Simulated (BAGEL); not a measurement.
**CuH2BrO (SMILES [OH2+][Cu-][Br]): HF/6-31G(d) (density fitting with qzvpp-jkfit, spherical functions)**

What is the vertical electron affinity of CuH2BrO at HF/6-31G* (density fitting with qzvpp-jkfit, spherical functions)? 

Program for the calculation: BAGEL 1.2.2.

11 further runs of the same task are left out: 8 that didn't finish, 3 set aside as unsound or not needed.

**1. The system as given**

CuH2BrO: 5 atoms, total charge 0, spin state singlet. As SMILES, `[OH2+][Cu-][Br]`. The shape is that of a PBE0-D4/def2-TZVP optimisation. This is one conformer, not always the lowest.

Bond lengths: O1–Cu2 1.966 Å, Cu2–Br3 2.204 Å, O1–H4 0.962 Å, O1–H5 0.962 Å. Angles: O1–Cu2–Br3 179.2°, Cu2–O1–H4 115.5°, Cu2–O1–H5 115.5°, H4–O1–H5 107.1°.

**2. A single-point energy at HF/6-31G(d) (density fitting with qzvpp-jkfit, spherical functions)**

calc.json

```json
{ "bagel": [

{
  "title": "molecule",
  "basis": "6-31gs.json",
  "df_basis": "qzvpp-jkfit",
  "angstrom": true,
  "geometry": [
    { "atom": "O", "xyz": [   -0.686600,    0.719300,   -0.367700 ] },
    { "atom": "Cu", "xyz": [    0.704500,   -0.400800,    0.454100 ] },
    { "atom": "Br", "xyz": [    2.253500,   -1.680400,    1.359400 ] },
    { "atom": "H", "xyz": [   -1.593400,    0.469800,   -0.164100 ] },
    { "atom": "H", "xyz": [   -0.628000,    0.818300,   -1.323100 ] }
  ]
},
{ "title": "hf" },
{ "title": "print", "file": "orbitals.molden", "orbitals": true }

]}
```

The basis set 6-31G* is read from a file made from the Basis Set Exchange's data (not shown).

Run with:

```sh
$ BAGEL_NUM_THREADS=1 BAGEL calc.json > calc.out
```

The log of the run:

```text
* using 1 threads per process

  ===============================================================
  ===============================================================

  *** Geometry ***

  { "atom" : "O", "xyz" : [     -1.297486,      1.359280,     -0.694852 ] },
  { "atom" : "Cu", "xyz" : [      1.331312,     -0.757402,      0.858125 ] },
  { "atom" : "Br", "xyz" : [      4.258498,     -3.175496,      2.568894 ] },
  { "atom" : "H", "xyz" : [     -3.011090,      0.887793,     -0.310104 ] },
  { "atom" : "H", "xyz" : [     -1.186748,      1.546363,     -2.500297 ] },

  Number of auxiliary basis functions:      643

  Since a DF basis is specified, we compute 2- and 3-index integrals:
    o Being stored without compression. Storage requirement is 0.036 GB

  Number of basis functions:       84
  Number of electrons      :       74

    * METHOD: MOLECULE                             0.37

  *** RHF ***

  === Nuclear Repulsion ===
   370.9112748985

      * DIIS with orbital gradients will be used.

  === RHF iteration (6-31gs.json) ===
      0      -4286.37867481          0.03049035           0.12
      1      -4286.11364471          0.04072261           0.11
      2      -4286.81415675          0.00426361           0.13
      3      -4286.82390951          0.00116099           0.15
      4      -4286.82535706          0.00030056           0.13
      5      -4286.82563759          0.00013156           0.11
      6      -4286.82567717          0.00007070           0.11
      7      -4286.82568729          0.00003552           0.11
      8      -4286.82569018          0.00001136           0.11
      9      -4286.82569041          0.00000950           0.11
     10      -4286.82569054          0.00000208           0.11
     11      -4286.82569054          0.00000064           0.11
     12      -4286.82569054          0.00000030           0.13
     13      -4286.82569054          0.00000015           0.12
     14      -4286.82569054          0.00000006           0.12
     15      -4286.82569054          0.00000003           0.11
     16      -4286.82569054          0.00000002           0.12
     17      -4286.82569054          0.00000001           0.11
    * SCF iteration converged.

    * Permanent dipole moment:
           (    2.862082,    -1.719981,     1.866569) a.u.

    * METHOD: HF                                   2.43

    * METHOD: PRINT                                0.01

  ===============================================================
```

Run time: 3.3 s. Hardware: 1 thread of Intel Xeon 6975P-C (Granite Rapids), shared host; peak memory 0.17 GiB.

**3. The doublet anion, same level**

hf.json

```json
{ "bagel": [

{
  "title": "molecule",
  "basis": "6-31gs.json",
  "df_basis": "qzvpp-jkfit",
  "angstrom": true,
  "geometry": [
    { "atom": "O", "xyz": [   -0.686600,    0.719300,   -0.367700 ] },
    { "atom": "Cu", "xyz": [    0.704500,   -0.400800,    0.454100 ] },
    { "atom": "Br", "xyz": [    2.253500,   -1.680400,    1.359400 ] },
    { "atom": "H", "xyz": [   -1.593400,    0.469800,   -0.164100 ] },
    { "atom": "H", "xyz": [   -0.628000,    0.818300,   -1.323100 ] }
  ]
},
{
  "title": "rohf",
  "charge": -1,
  "nopen": 1
},
{
  "title": "print",
  "file": "orbitals.molden",
  "orbitals": true
}

]}
```

The basis set 6-31G* is read from a file made from the Basis Set Exchange's data (not shown).

Run with:

```sh
$ BAGEL_NUM_THREADS=1 BAGEL hf.json > hf.out
```

The log of the run:

```text
* using 1 threads per process

  ===============================================================
  ===============================================================

  *** Geometry ***

  { "atom" : "O", "xyz" : [     -1.297486,      1.359280,     -0.694852 ] },
  { "atom" : "Cu", "xyz" : [      1.331312,     -0.757402,      0.858125 ] },
  { "atom" : "Br", "xyz" : [      4.258498,     -3.175496,      2.568894 ] },
  { "atom" : "H", "xyz" : [     -3.011090,      0.887793,     -0.310104 ] },
  { "atom" : "H", "xyz" : [     -1.186748,      1.546363,     -2.500297 ] },

  Number of auxiliary basis functions:      643

  Since a DF basis is specified, we compute 2- and 3-index integrals:
    o Being stored without compression. Storage requirement is 0.036 GB

  Number of basis functions:       84
  Number of electrons      :       74

    * METHOD: MOLECULE                             0.39

  *** Open-shell HF ***

  === Nuclear Repulsion ===
   370.9112748985

      * DIIS with orbital gradients will be used.

  === ROHF iteration (6-31gs.json) ===
      0      -4286.20577949          0.06386045           0.25
      1      -4271.77449557          0.21270412           0.27
      2      -4270.74856080          0.25232472           0.24
      3      -4284.94140800          0.11095267           0.25
      4      -4285.99016106          0.06958548           0.25
      5      -4286.45538874          0.04466110           0.27
      6      -4286.72969206          0.01301031           0.28
      7      -4286.76221777          0.00391627           0.37
      8      -4286.76699379          0.00191538           0.42
      9      -4286.76871463          0.00110904           0.36
     10      -4286.77031004          0.00034509           0.41
     11      -4286.77042175          0.00016041           0.26
     12      -4286.77048584          0.00010946           0.26
     13      -4286.77052156          0.00006316           0.26
     14      -4286.77053740          0.00004178           0.28
     15      -4286.77054268          0.00001804           0.24
     16      -4286.77054369          0.00000811           0.23
     17      -4286.77054328          0.00000601           0.24
     18      -4286.77054345          0.00000258           0.25
     19      -4286.77054339          0.00000110           0.24
     20      -4286.77054339          0.00000047           0.24
     21      -4286.77054340          0.00000025           0.26
     22      -4286.77054340          0.00000014           0.27
     23      -4286.77054340          0.00000011           0.24
     24      -4286.77054339          0.00000005           0.22
     25      -4286.77054340          0.00000002           0.24
     26      -4286.77054339          0.00000001           0.23
     27      -4286.77054339          0.00000001           0.25
    * SCF iteration converged.

    * S^2 (ROHF) is 0.7500

    * Permanent dipole moment:
           (    0.056991,    -0.458626,    -0.090603) a.u.

    * METHOD: ROHF                                 7.90

    * METHOD: PRINT                                0.01

  ===============================================================
```

It took 8.7 s on 1 thread of Intel Xeon 6975P-C (Granite Rapids), shared host; peak memory 0.17 GiB.

**4. Outcome**

At HF/6-31G* (density fitting with qzvpp-jkfit, spherical functions):

| quantity | value |
| --- | --- |
| singlet CuH2BrO: total energy | -4286.82569 Eh |
| singlet CuH2BrO: dipole moment | 9.72 D |
| singlet CuH2BrO: HOMO energy | -9.20 eV |
| singlet CuH2BrO: LUMO energy | 1.72 eV |
| singlet CuH2BrO: HOMO–LUMO gap | 10.92 eV |
| doublet anion: total energy | -4286.77054 Eh |
| doublet anion: ⟨S²⟩ | 0.750 |
| vertical electron affinity (to the doublet anion) | -1.501 eV |

The anion lies 1.50 eV (35 kcal/mol) above the neutral: the electron isn't bound at this level, and such a value depends on the basis. Without diffuse functions anions come out too high. Hartree–Fock misses the correlation that binds many anions.
